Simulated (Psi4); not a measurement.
# AlF3 (SMILES [F][Al]([F])[F]) at wB97M-V/6-311+G(d,p)

What is the vertical ionisation energy of AlF3 at wB97M-V/6-311+G**? 

Program for the calculation: Psi4 1.11.

1 further run of the same task is left out (set aside as unsound or not needed).

## 1. Starting point

AlF3 has 4 atoms, charge 0, and is taken as a singlet. As SMILES, `[F][Al]([F])[F]`. The shape comes from GFN2-xTB, which is rough for such elements, and wasn't checked as a minimum.

Bond lengths: Al1–F2 1.631 Å, Al1–F3 1.631 Å, Al1–F4 1.631 Å. Angles: F2–Al1–F3 120.0°, F2–Al1–F4 120.0°, F3–Al1–F4 120.0°.

## 2. A single-point energy at wB97M-V/6-311+G(d,p)

Contents of calc.dat:

```
memory 1600 MB

molecule molecule1 {
  0 1
  Al    -0.000200    -0.000290    -0.001260
  F      1.630840    -0.027090     0.013490
  F     -0.791540     1.425990    -0.016640
  F     -0.839100    -1.398610     0.004400
  units angstrom
  symmetry c1
  no_reorient
  no_com
}

set {
  reference rks
  puream true
  e_convergence 1e-09
  d_convergence 1e-08
  scf_type pk
  dft_radial_points 99
  dft_spherical_points 590
}

E = energy("wb97m-v/6-311+G**")
print_variables()
```

Run with:

```
$ psi4 -n 1 calc.dat calc.out
```

calc.out:

```text
[...]
  Running in c1 symmetry.
[...]
  Nuclear repulsion =  159.395255335653587
[...]
  Multiplicity = 1
[...]
  Nalpha       = 20
  Nbeta        = 20
[...]
    Number of basis functions: 96
[...]
   @RKS iter   1:  -542.01041939836898   -9.58635e-01   8.14157e-03 DIIS/ADIIS
[...]
   @RKS iter  10:  -542.19828284674918   -5.79803e-12   2.79225e-09 DIIS
[...]
    Orbital Energies [Eh]
    ---------------------
    Doubly Occupied:
       1A    -56.383091     2A    -24.903960     3A    -24.903849
       4A    -24.903818     5A     -4.370319     6A     -2.887666
       7A     -2.882910     8A     -2.882903     9A     -1.327762
      10A     -1.315441    11A     -1.315300    12A     -0.636568
      13A     -0.592294    14A     -0.592230    15A     -0.572067
      16A     -0.558564    17A     -0.558510    18A     -0.550188
      19A     -0.550058    20A     -0.530188
[...]
  @RKS Final Energy:  -542.19828284674918
   => Energetics <=
    Nuclear Repulsion Energy =            159.3952553356535873
    One-Electron Energy =               -1073.2187473106314428
    Two-Electron Energy =                 409.0099511392787122
    DFT Exchange-Correlation Energy =     -37.5542208620875471
    Empirical Dispersion Energy =           0.0000000000000000
    VV10 Nonlocal Energy =                  0.1694788510374741
    Total Energy =                       -542.1982828467491800
[...]
 Multipole Moments:
 ------------------------------------------------------------------------------------
     Multipole            Electronic (a.u.)      Nuclear  (a.u.)        Total (a.u.)
 ------------------------------------------------------------------------------------
 L = 1.  Multiply by 2.5417464519 to convert [e a0] to [Debye]
 Dipole X            :          0.0004004           -0.0015118           -0.0011114
 Dipole Y            :          0.0007041           -0.0021921           -0.0014880
 Dipole Z            :          0.0042772           -0.0096943           -0.0054171
 Magnitude           :                                                    0.0057267
[...]
```

Run time: 63 s. Hardware: 1 thread of Intel Xeon Platinum 8259CL at 2.50GHz (Skylake/Cascade Lake), shared host; peak memory 0.83 GiB.

## 3. The doublet cation at the same level

Contents of alf3.dat:

```
memory 1600 MB

molecule mol {
  1 2
  Al    -0.000200    -0.000290    -0.001260
  F      1.630840    -0.027090     0.013490
  F     -0.791540     1.425990    -0.016640
  F     -0.839100    -1.398610     0.004400
  symmetry c1
}

set basis 6-311+G**
set reference uks
set puream true
set e_convergence 1e-09
set d_convergence 1e-08
set scf_type pk
set dft_radial_points 99
set dft_spherical_points 590
set maxiter 200

e_tot, wfn = energy("wb97m-v", return_wfn=True)
```

Run with:

```
$ psi4 -i alf3.dat -o alf3.out -n 1
```

alf3.out:

```text
[...]
  Running in c1 symmetry.
[...]
  Nuclear repulsion =  159.395255335653616
[...]
  Multiplicity = 2
[...]
  Nalpha       = 20
  Nbeta        = 19
[...]
    Number of basis functions: 96
[...]
   @UKS iter   1:  -541.58199728119166   -5.30213e-01   4.60993e-03 DIIS/ADIIS
[...]
   @UKS iter  14:  -541.64766789379883   -1.68257e-11   6.34137e-09 DIIS
[...]
   @S^2 Observed:                7.600407700E-01
[...]
    Orbital Energies [Eh]
    ---------------------
    Alpha Occupied:
       1A    -56.680815     2A    -25.242282     3A    -25.242166
       4A    -25.241615     5A     -4.666000     6A     -3.182200
       7A     -3.179230     8A     -3.179226     9A     -1.650237
      10A     -1.638955    11A     -1.638635    12A     -0.940698
      13A     -0.908153    14A     -0.908044    15A     -0.884445
      16A     -0.884431    17A     -0.875659    18A     -0.869091
      19A     -0.858804    20A     -0.858512
    Alpha Virtual:
      21A     -0.246171    22A     -0.190109    23A     -0.113543
      24A     -0.113516    25A     -0.083261    26A     -0.071449
[...]
  @UKS Final Energy:  -541.64766789379883
   => Energetics <=
    Nuclear Repulsion Energy =            159.3952553356536157
    One-Electron Energy =               -1060.9072382380786621
    Two-Electron Energy =                 397.0067005881006708
    DFT Exchange-Correlation Energy =     -37.3088957806494008
    Empirical Dispersion Energy =           0.0000000000000000
    VV10 Nonlocal Energy =                  0.1665102011750565
    Total Energy =                       -541.6476678937988254
[...]
 Multipole Moments:
 ------------------------------------------------------------------------------------
     Multipole            Electronic (a.u.)      Nuclear  (a.u.)        Total (a.u.)
 ------------------------------------------------------------------------------------
 L = 1.  Multiply by 2.5417464519 to convert [e a0] to [Debye]
 Dipole X            :          0.0020587           -0.0000746            0.0019841
 Dipole Y            :          0.0021945           -0.0001082            0.0020863
 Dipole Z            :         -0.0045355           -0.0004692           -0.0050047
 Magnitude           :                                                    0.0057738
[...]
```

Run time: 97 s. Hardware: 1 thread of Intel Xeon Platinum 8259CL at 2.50GHz (Skylake/Cascade Lake), shared host; peak memory 0.83 GiB.

## 4. What came out

Level: wB97M-V/6-311+G**.

| quantity | value |
| --- | --- |
| singlet AlF3: total energy | -542.19828 Eh |
| singlet AlF3: dipole moment | 0.01 D |
| singlet AlF3: HOMO energy | -14.43 eV |
| singlet AlF3: LUMO energy | -0.44 eV |
| singlet AlF3: HOMO–LUMO gap | 13.98 eV |
| doublet cation: total energy | -541.64767 Eh |
| doublet cation: HOMO energy (highest over α and β) | -21.52 eV |
| doublet cation: LUMO energy (lowest over α and β) | -15.57 eV |
| doublet cation: ⟨S²⟩ | 0.760 |
| vertical ionisation energy (to the doublet cation) | 14.983 eV |

What this shows: The vertical ionisation energy comes to 14.98 eV (346 kcal/mol). The negative HOMO energy of the first species, 14.43 eV, lies 0.56 eV below that difference.
